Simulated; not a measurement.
# 128-atom supercell of rocksalt NaF

Wanted: energy, pressure and frontier levels of the defect-free cell (PBEsol, HSE06 and r²SCAN).

Method: density functional theory, PAW datasets, plane waves.

## Step 1: The starting cell

128 atoms (64 F, 64 Na); a = 13.096 Å, b = 13.096 Å, c = 13.096 Å, α = 60.00°, β = 60.00°, γ = 60.00°.

Plan of the steps: (2) PBEsol single point at the single k point (¼, ¼, ¼), on 1 × data-centre GPU with 8 threads; (3) HSE06 single point at the single k point (¼, ¼, ¼), on 1 × data-centre GPU with 8 threads; (4) r²SCAN single point at the single k point (¼, ¼, ¼), on 1 × data-centre GPU with 8 threads.

## Step 2: PBEsol single point

in.yaml reads:

```yaml
crystal:
  lattice:
    - [0.000000, 9.260000, 9.260000]
    - [9.260000, 0.000000, 9.260000]
    - [9.260000, 9.260000, 0.000000]
  atoms:
    - { symbol: F, position: [0.375000, 0.125000, 0.125000] }
    - { symbol: F, position: [0.875000, 0.125000, 0.125000] }
    - { symbol: F, position: [0.125000, 0.375000, 0.375000] }
    - { symbol: F, position: [0.375000, 0.625000, 0.125000] }
    - { symbol: F, position: [0.375000, 0.125000, 0.625000] }
    - { symbol: F, position: [0.625000, 0.375000, 0.375000] }
    - { symbol: F, position: [0.875000, 0.625000, 0.125000] }
    - { symbol: F, position: [0.875000, 0.125000, 0.625000] }
    - { symbol: F, position: [0.125000, 0.875000, 0.375000] }
    - { symbol: F, position: [0.125000, 0.375000, 0.875000] }
    - { symbol: F, position: [0.375000, 0.625000, 0.625000] }
    - { symbol: F, position: [0.625000, 0.875000, 0.375000] }
    - { symbol: F, position: [0.625000, 0.375000, 0.875000] }
    - { symbol: F, position: [0.875000, 0.625000, 0.625000] }
    - { symbol: F, position: [0.125000, 0.875000, 0.875000] }
    - { symbol: F, position: [0.625000, 0.875000, 0.875000] }
    - { symbol: F, position: [0.125000, 0.375000, 0.125000] }
    - { symbol: F, position: [0.375000, 0.125000, 0.375000] }
    - { symbol: F, position: [0.625000, 0.375000, 0.125000] }
    - { symbol: F, position: [0.875000, 0.125000, 0.375000] }
    - { symbol: F, position: [0.125000, 0.875000, 0.125000] }
    - { symbol: F, position: [0.125000, 0.375000, 0.625000] }
    - { symbol: F, position: [0.375000, 0.625000, 0.375000] }
    - { symbol: F, position: [0.625000, 0.875000, 0.125000] }
    - { symbol: F, position: [0.375000, 0.125000, 0.875000] }
    - { symbol: F, position: [0.625000, 0.375000, 0.625000] }
    - { symbol: F, position: [0.875000, 0.625000, 0.375000] }
    - { symbol: F, position: [0.875000, 0.125000, 0.875000] }
    - { symbol: F, position: [0.125000, 0.875000, 0.625000] }
    - { symbol: F, position: [0.375000, 0.625000, 0.875000] }
    - { symbol: F, position: [0.625000, 0.875000, 0.625000] }
    - { symbol: F, position: [0.875000, 0.625000, 0.875000] }
    - { symbol: F, position: [0.125000, 0.125000, 0.375000] }
    - { symbol: F, position: [0.375000, 0.375000, 0.125000] }
    - { symbol: F, position: [0.625000, 0.125000, 0.375000] }
    - { symbol: F, position: [0.875000, 0.375000, 0.125000] }
    - { symbol: F, position: [0.125000, 0.625000, 0.375000] }
    - { symbol: F, position: [0.375000, 0.875000, 0.125000] }
    - { symbol: F, position: [0.125000, 0.125000, 0.875000] }
    - { symbol: F, position: [0.375000, 0.375000, 0.625000] }
    - { symbol: F, position: [0.625000, 0.625000, 0.375000] }
    - { symbol: F, position: [0.875000, 0.875000, 0.125000] }
    - { symbol: F, position: [0.625000, 0.125000, 0.875000] }
    - { symbol: F, position: [0.875000, 0.375000, 0.625000] }
    - { symbol: F, position: [0.125000, 0.625000, 0.875000] }
    - { symbol: F, position: [0.375000, 0.875000, 0.625000] }
    - { symbol: F, position: [0.625000, 0.625000, 0.875000] }
    - { symbol: F, position: [0.875000, 0.875000, 0.625000] }
    - { symbol: F, position: [0.125000, 0.125000, 0.125000] }
    - { symbol: F, position: [0.625000, 0.125000, 0.125000] }
    - { symbol: F, position: [0.125000, 0.625000, 0.125000] }
    - { symbol: F, position: [0.125000, 0.125000, 0.625000] }
    - { symbol: F, position: [0.375000, 0.375000, 0.375000] }
    - { symbol: F, position: [0.625000, 0.625000, 0.125000] }
    - { symbol: F, position: [0.625000, 0.125000, 0.625000] }
    - { symbol: F, position: [0.875000, 0.375000, 0.375000] }
    - { symbol: F, position: [0.125000, 0.625000, 0.625000] }
    - { symbol: F, position: [0.375000, 0.875000, 0.375000] }
    - { symbol: F, position: [0.375000, 0.375000, 0.875000] }
    - { symbol: F, position: [0.625000, 0.625000, 0.625000] }
    - { symbol: F, position: [0.875000, 0.875000, 0.375000] }
    - { symbol: F, position: [0.875000, 0.375000, 0.875000] }
    - { symbol: F, position: [0.375000, 0.875000, 0.875000] }
    - { symbol: F, position: [0.875000, 0.875000, 0.875000] }
    - { symbol: Na, position: [0.000000, 0.000000, 0.000000] }
    - { symbol: Na, position: [0.500000, 0.000000, 0.000000] }
    - { symbol: Na, position: [0.000000, 0.500000, 0.000000] }
    - { symbol: Na, position: [0.000000, 0.000000, 0.500000] }
    - { symbol: Na, position: [0.250000, 0.250000, 0.250000] }
    - { symbol: Na, position: [0.500000, 0.500000, 0.000000] }
    - { symbol: Na, position: [0.500000, 0.000000, 0.500000] }
    - { symbol: Na, position: [0.750000, 0.250000, 0.250000] }
    - { symbol: Na, position: [0.000000, 0.500000, 0.500000] }
    - { symbol: Na, position: [0.250000, 0.750000, 0.250000] }
    - { symbol: Na, position: [0.250000, 0.250000, 0.750000] }
    - { symbol: Na, position: [0.500000, 0.500000, 0.500000] }
    - { symbol: Na, position: [0.750000, 0.750000, 0.250000] }
    - { symbol: Na, position: [0.750000, 0.250000, 0.750000] }
    - { symbol: Na, position: [0.250000, 0.750000, 0.750000] }
    - { symbol: Na, position: [0.750000, 0.750000, 0.750000] }
    - { symbol: Na, position: [0.000000, 0.000000, 0.250000] }
    - { symbol: Na, position: [0.250000, 0.250000, 0.000000] }
    - { symbol: Na, position: [0.500000, 0.000000, 0.250000] }
    - { symbol: Na, position: [0.750000, 0.250000, 0.000000] }
    - { symbol: Na, position: [0.000000, 0.500000, 0.250000] }
    - { symbol: Na, position: [0.250000, 0.750000, 0.000000] }
    - { symbol: Na, position: [0.000000, 0.000000, 0.750000] }
    - { symbol: Na, position: [0.250000, 0.250000, 0.500000] }
    - { symbol: Na, position: [0.500000, 0.500000, 0.250000] }
    - { symbol: Na, position: [0.750000, 0.750000, 0.000000] }
    - { symbol: Na, position: [0.500000, 0.000000, 0.750000] }
    - { symbol: Na, position: [0.750000, 0.250000, 0.500000] }
    - { symbol: Na, position: [0.000000, 0.500000, 0.750000] }
    - { symbol: Na, position: [0.250000, 0.750000, 0.500000] }
    - { symbol: Na, position: [0.500000, 0.500000, 0.750000] }
    - { symbol: Na, position: [0.750000, 0.750000, 0.500000] }
    - { symbol: Na, position: [0.000000, 0.250000, 0.000000] }
    - { symbol: Na, position: [0.250000, 0.000000, 0.250000] }
    - { symbol: Na, position: [0.500000, 0.250000, 0.000000] }
    - { symbol: Na, position: [0.750000, 0.000000, 0.250000] }
    - { symbol: Na, position: [0.000000, 0.750000, 0.000000] }
    - { symbol: Na, position: [0.000000, 0.250000, 0.500000] }
    - { symbol: Na, position: [0.250000, 0.500000, 0.250000] }
    - { symbol: Na, position: [0.500000, 0.750000, 0.000000] }
    - { symbol: Na, position: [0.250000, 0.000000, 0.750000] }
    - { symbol: Na, position: [0.500000, 0.250000, 0.500000] }
    - { symbol: Na, position: [0.750000, 0.500000, 0.250000] }
    - { symbol: Na, position: [0.750000, 0.000000, 0.750000] }
    - { symbol: Na, position: [0.000000, 0.750000, 0.500000] }
    - { symbol: Na, position: [0.250000, 0.500000, 0.750000] }
    - { symbol: Na, position: [0.500000, 0.750000, 0.500000] }
    - { symbol: Na, position: [0.750000, 0.500000, 0.750000] }
    - { symbol: Na, position: [0.250000, 0.000000, 0.000000] }
    - { symbol: Na, position: [0.750000, 0.000000, 0.000000] }
    - { symbol: Na, position: [0.000000, 0.250000, 0.250000] }
    - { symbol: Na, position: [0.250000, 0.500000, 0.000000] }
    - { symbol: Na, position: [0.250000, 0.000000, 0.500000] }
    - { symbol: Na, position: [0.500000, 0.250000, 0.250000] }
    - { symbol: Na, position: [0.750000, 0.500000, 0.000000] }
    - { symbol: Na, position: [0.750000, 0.000000, 0.500000] }
    - { symbol: Na, position: [0.000000, 0.750000, 0.250000] }
    - { symbol: Na, position: [0.000000, 0.250000, 0.750000] }
    - { symbol: Na, position: [0.250000, 0.500000, 0.500000] }
    - { symbol: Na, position: [0.500000, 0.750000, 0.250000] }
    - { symbol: Na, position: [0.500000, 0.250000, 0.750000] }
    - { symbol: Na, position: [0.750000, 0.500000, 0.500000] }
    - { symbol: Na, position: [0.000000, 0.750000, 0.750000] }
    - { symbol: Na, position: [0.500000, 0.750000, 0.750000] }
  symmetry: { detect: false }
kpoints:
  mp_grid: { grid: [1, 1, 1], shift: [0.25, 0.25, 0.25] }
hamiltonian:
  xc: pbesol
scf:
  occupations: { method: fermi_dirac, width: 0.01 }
output:
  forces: true
  eigenvalues: true
  stress: true
  populations: true
  eigenstates: { kpoints: [[0.25, 0.25, 0.25]], e_range: [-6.0, 6.0], localisation: true }
```

Only the run's report was kept, not its log:

```tsv
item	value
plane waves	30923
k points	1
bands	640
electrons	1024
SCF iterations	7
free energy (eV)	-145851.0213
E at zero smearing (eV)	-145851.0213
Fermi energy (eV)	4.115
largest force (eV/Å)	0.000 on atom 1
pressure (GPa)	-0.03
```

Run time: 24 s. Hardware: 1 × data-centre GPU with 8 threads, shared host; peak host memory 3.5 GiB.

At the single k point (¼, ¼, ¼) the filled levels end at 0.937 eV and the empty ones begin at 7.286 eV, a spacing of 6.35 eV.

The states next to the gap (eigenstates.tsv), from the top filled level:

```tsv
level (eV)	spin	filling	atoms sharing it	main element	its share	largest atom
-0.12	both	2.00	43.0	F	0.97	–
-0.12	both	2.00	46.2	F	0.97	–
-0.07	both	2.00	68.5	F	0.97	–
-0.07	both	2.00	67.9	F	0.97	–
-0.07	both	2.00	67.9	F	0.97	–
0.00	both	2.00	67.5	F	0.97	–
0.00	both	2.00	67.5	F	0.97	–
6.35	both	0.00	127.6	Na	0.53	–
```

## Step 3: HSE06 single point

Edit in.yaml of step 2 so:

```diff
@@ -138,3 +138,3 @@
 hamiltonian:
-  xc: pbesol
+  xc: hse06
 scf:
@@ -144,3 +144,2 @@
   eigenvalues: true
-  stress: true
   populations: true
```

Only the run's report was kept, not its log:

```tsv
item	value
plane waves	30923
k points	1
bands	640
electrons	1024
SCF iterations	13
outer exchange loops	2
free energy (eV)	-147035.8962
E at zero smearing (eV)	-147035.8962
Fermi energy (eV)	3.670
largest force (eV/Å)	0.000 on atom 1
```

Wall time 98 s (1 × data-centre GPU with 8 threads, shared host); peak host memory 5.9 GiB.

Top filled level -0.658 eV, lowest empty level 7.991 eV: 8.65 eV apart at the single k point (¼, ¼, ¼).

Frontier states and how far they spread:

```tsv
level (eV)	spin	filling	atoms sharing it	main element	its share	largest atom
-0.12	both	2.00	43.5	F	0.97	–
-0.12	both	2.00	46.4	F	0.97	–
-0.07	both	2.00	67.8	F	0.97	–
-0.07	both	2.00	67.8	F	0.97	–
-0.07	both	2.00	68.2	F	0.97	–
0.00	both	2.00	67.5	F	0.97	–
0.00	both	2.00	67.5	F	0.97	–
8.65	both	0.00	127.5	Na	0.53	–
```

## Step 4: r²SCAN on the same atoms

Edit in.yaml of step 3 so:

```diff
@@ -138,3 +138,3 @@
 hamiltonian:
-  xc: hse06
+  xc: r2scan
 scf:
```

The log of this run was not kept. Its report gave:

```tsv
item	value
plane waves	40533
k points	1
bands	640
electrons	1024
SCF iterations	7
free energy (eV)	-147287.7080
E at zero smearing (eV)	-147287.7080
Fermi energy (eV)	4.048
largest force (eV/Å)	0.000 on atom 1
```

It took 23 s on 1 × data-centre GPU with 8 threads, shared host; peak host memory 6.1 GiB.

At the single k point (¼, ¼, ¼) the filled levels end at 0.395 eV and the empty ones begin at 7.695 eV, a spacing of 7.30 eV.

Frontier states and how far they spread:

```tsv
level (eV)	spin	filling	atoms sharing it	main element	its share	largest atom
-0.12	both	2.00	42.1	F	0.97	–
-0.12	both	2.00	42.3	F	0.97	–
-0.07	both	2.00	67.8	F	0.97	–
-0.07	both	2.00	67.8	F	0.97	–
-0.07	both	2.00	68.2	F	0.97	–
0.00	both	2.00	67.5	F	0.97	–
0.00	both	2.00	67.5	F	0.97	–
7.30	both	0.00	127.6	Na	0.53	–
```

## Step 5: Results

```
 level        time  top filled to lowest empty (eV)  energy (eV/atom)  pressure (GPa)
PBEsol  24 s (GPU)                             6.35        -1139.4611           -0.03
 HSE06  98 s (GPU)                             8.65        -1148.7179               -
r²SCAN  23 s (GPU)                             7.30        -1150.6852               -
```

**What this shows.** At the same k points, PBEsol gives a spacing 2.30 eV smaller and r²SCAN gives a spacing 1.35 eV smaller than the 8.65 eV of HSE06. Exact exchange costs time: HSE06 ran about 4 times as long as PBEsol on the same kind of device. With one k point the spacing samples only the states that fold onto it, so it can exceed the gap over the zone.
